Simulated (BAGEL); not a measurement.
# GaBNH4F (SMILES B[NH][GaH][F]) at HF/STO-3G (density fitting with qzvpp-jkfit)

What is the energy change on altering one bond length of GaBNH4F at HF/STO-3G (density fitting with qzvpp-jkfit)? 

The calculation is run with BAGEL 1.2.2.

5 further runs of the same task are left out: 5 that didn't finish.

### Step 1. The structure to begin with

GaBNH4F has 8 atoms, charge 0, and is taken as a singlet. As SMILES, `B[NH][GaH][F]`. Geometry: a GFN2-xTB relaxation, a rough one for these elements and not checked as a minimum. This is one conformer, not always the lowest.

Bond lengths: B1–N2 1.399 Å, N2–Ga3 1.864 Å, Ga3–F4 1.745 Å, B1–H5 1.173 Å, B1–H6 1.172 Å, N2–H7 1.018 Å, Ga3–H8 1.530 Å. Angles: B1–N2–Ga3 130.3°, N2–Ga3–F4 112.9°, B1–N2–H7 117.1°, Ga3–N2–H7 112.6°, N2–B1–H5 118.3°, N2–B1–H6 119.7°, N2–Ga3–H8 129.7°, F4–Ga3–H8 117.5°, H5–B1–H6 122.0°.

### Step 2. A single-point energy at HF/STO-3G (density fitting with qzvpp-jkfit)

Contents of input.json:

```json
{ "bagel": [

{
  "title": "molecule",
  "basis": "sto-3g",
  "df_basis": "qzvpp-jkfit",
  "angstrom": true,
  "geometry": [
    { "atom": "B", "xyz": [       0.506800,       1.389180,      -0.343780 ] },
    { "atom": "N", "xyz": [       0.140200,       0.289630,       0.439490 ] },
    { "atom": "Ga", "xyz": [      -0.528370,      -1.377150,      -0.059390 ] },
    { "atom": "F", "xyz": [      -0.833780,      -2.420840,       1.304860 ] },
    { "atom": "H", "xyz": [       0.397610,       1.303040,      -1.508520 ] },
    { "atom": "H", "xyz": [       0.909720,       2.361340,       0.171870 ] },
    { "atom": "H", "xyz": [       0.241200,       0.384070,       1.448530 ] },
    { "atom": "H", "xyz": [      -0.833390,      -1.929270,      -1.453050 ] }
  ]
},

{ "title": "hf" },

{ "title": "print", "file": "orbitals.molden", "orbitals": true }

]}
```

Launch:

```console
$ BAGEL_NUM_THREADS=1 BAGEL input.json > input.out
```

The log of the run:

```text
* using 1 threads per process

  ===============================================================
  ===============================================================

  *** Geometry ***

  { "atom" : "B", "xyz" : [      0.957713,      2.625170,     -0.649650 ] },
  { "atom" : "N", "xyz" : [      0.264940,      0.547321,      0.830516 ] },
  { "atom" : "Ga", "xyz" : [     -0.998475,     -2.602436,     -0.112231 ] },
  { "atom" : "F", "xyz" : [     -1.575616,     -4.574725,      2.465828 ] },
  { "atom" : "H", "xyz" : [      0.751374,      2.462389,     -2.850690 ] },
  { "atom" : "H", "xyz" : [      1.719122,      4.462286,      0.324787 ] },
  { "atom" : "H", "xyz" : [      0.455802,      0.725787,      2.737325 ] },
  { "atom" : "H", "xyz" : [     -1.574879,     -3.645792,     -2.745867 ] },

  Number of auxiliary basis functions:      567

  Since a DF basis is specified, we compute 2- and 3-index integrals:
    o Being stored without compression. Storage requirement is 0.006 GB

  Number of basis functions:       37
  Number of electrons      :       56

    * METHOD: MOLECULE                             0.82

  *** RHF ***

  === Nuclear Repulsion ===
   251.2434608079

      * DIIS with orbital gradients will be used.

  === RHF iteration (sto-3g) ===
      0      -2079.33306901          0.01232361           0.09
      1      -2079.41949741          0.00385477           0.13
      2      -2079.42713207          0.00102947           0.09
      3      -2079.42807347          0.00030699           0.10
      4      -2079.42817387          0.00016314           0.08
      5      -2079.42821967          0.00005526           0.08
      6      -2079.42822556          0.00002751           0.16
      7      -2079.42822727          0.00001373           0.14
      8      -2079.42822772          0.00000662           0.12
      9      -2079.42822782          0.00000305           0.18
     10      -2079.42822784          0.00000131           0.10
     11      -2079.42822784          0.00000057           0.11
     12      -2079.42822784          0.00000026           0.10
     13      -2079.42822784          0.00000013           0.11
     14      -2079.42822784          0.00000007           0.12
     15      -2079.42822784          0.00000004           0.11
     16      -2079.42822784          0.00000003           0.10
     17      -2079.42822784          0.00000001           0.09
     18      -2079.42822784          0.00000001           0.09
    * SCF iteration converged.

    * Permanent dipole moment:
           (    0.094751,     0.266787,    -0.119443) a.u.

    * METHOD: HF                                   2.57

    * METHOD: PRINT                                0.00

  ===============================================================
```

Wall time 3.9 s (1 thread of Intel Xeon at 2.50GHz (Skylake/Cascade Lake), shared host).

### Step 3. The distorted shape, same level

Contents of calc.json:

```json
{ "bagel" : [

{
  "title" : "molecule",
  "basis" : "sto-3g",
  "df_basis" : "qzvpp-jkfit",
  "angstrom" : "true",
  "geometry" : [
    { "atom" : "B", "xyz" : [       0.616788,       1.719070,      -0.578779 ] },
    { "atom" : "N", "xyz" : [       0.140200,       0.289630,       0.439490 ] },
    { "atom" : "Ga", "xyz" : [      -0.528370,      -1.377150,      -0.059390 ] },
    { "atom" : "F", "xyz" : [      -0.833780,      -2.420840,       1.304860 ] },
    { "atom" : "H", "xyz" : [       0.507598,       1.632930,      -1.743519 ] },
    { "atom" : "H", "xyz" : [       1.019708,       2.691230,      -0.063129 ] },
    { "atom" : "H", "xyz" : [       0.241200,       0.384070,       1.448530 ] },
    { "atom" : "H", "xyz" : [      -0.833390,      -1.929270,      -1.453050 ] }
  ]
},

{
  "title" : "hf"
},

{
  "title" : "print",
  "file" : "orbitals.molden",
  "orbitals" : "true"
}

]}
```

Launch:

```console
$ BAGEL_NUM_THREADS=1 BAGEL calc.json > calc.out
```

The log of the run:

```text
* using 1 threads per process

  ===============================================================
  ===============================================================

  *** Geometry ***

  { "atom" : "B", "xyz" : [      1.165560,      3.248571,     -1.093734 ] },
  { "atom" : "N", "xyz" : [      0.264940,      0.547321,      0.830516 ] },
  { "atom" : "Ga", "xyz" : [     -0.998475,     -2.602436,     -0.112231 ] },
  { "atom" : "F", "xyz" : [     -1.575616,     -4.574725,      2.465828 ] },
  { "atom" : "H", "xyz" : [      0.959221,      3.085790,     -3.294773 ] },
  { "atom" : "H", "xyz" : [      1.926969,      5.085688,     -0.119297 ] },
  { "atom" : "H", "xyz" : [      0.455802,      0.725787,      2.737325 ] },
  { "atom" : "H", "xyz" : [     -1.574879,     -3.645792,     -2.745867 ] },

  Number of auxiliary basis functions:      567

  Since a DF basis is specified, we compute 2- and 3-index integrals:
    o Being stored without compression. Storage requirement is 0.006 GB

  Number of basis functions:       37
  Number of electrons      :       56

    * METHOD: MOLECULE                             0.62

  *** RHF ***

  === Nuclear Repulsion ===
   242.7565585757

      * DIIS with orbital gradients will be used.

  === RHF iteration (sto-3g) ===
      0      -2079.19773374          0.01591459           0.08
      1      -2079.30787590          0.00749017           0.09
      2      -2079.32845129          0.00187909           0.08
      3      -2079.33043489          0.00058979           0.08
      4      -2079.33074145          0.00022623           0.09
      5      -2079.33082547          0.00006932           0.09
      6      -2079.33083492          0.00003112           0.09
      7      -2079.33083703          0.00001630           0.08
      8      -2079.33083768          0.00000787           0.09
      9      -2079.33083778          0.00000420           0.07
     10      -2079.33083781          0.00000179           0.08
     11      -2079.33083782          0.00000072           0.07
     12      -2079.33083782          0.00000030           0.07
     13      -2079.33083782          0.00000013           0.08
     14      -2079.33083782          0.00000008           0.07
     15      -2079.33083782          0.00000005           0.07
     16      -2079.33083782          0.00000003           0.06
     17      -2079.33083782          0.00000002           0.07
     18      -2079.33083782          0.00000001           0.07
    * SCF iteration converged.

    * Permanent dipole moment:
           (   -0.170705,    -0.484137,     0.190508) a.u.

    * METHOD: HF                                   1.83

    * METHOD: PRINT                                0.00

  ===============================================================
```

Run time: 3 s. Hardware: 1 thread of Intel Xeon at 2.50GHz (Skylake/Cascade Lake), shared host.

### Step 4. Summary of results

Level: HF/STO-3G (density fitting with qzvpp-jkfit).

| quantity | value |
| --- | --- |
| first shape: total energy | -2079.42823 Eh |
| first shape: dipole moment | 0.78 D |
| first shape: HOMO energy | -7.99 eV |
| first shape: LUMO energy | 5.19 eV |
| first shape: HOMO–LUMO gap | 13.18 eV |
| distorted shape: total energy | -2079.33084 Eh |
| distorted shape: dipole moment | 1.39 D |
| distorted shape: HOMO energy | -7.27 eV |
| distorted shape: LUMO energy | 5.72 eV |
| distorted shape: HOMO–LUMO gap | 12.99 eV |
| energy change with the B1–N2 bond stretched from 1.399 to 1.819 Å | 2.650 eV |

**Reading.** With the B1–N2 bond stretched from 1.399 to 1.819 Å the energy rises by 2.65 eV (61 kcal/mol). The first shape isn't relaxed at this level, so the change isn't measured from a minimum. The minimal basis adds a large error of its own.
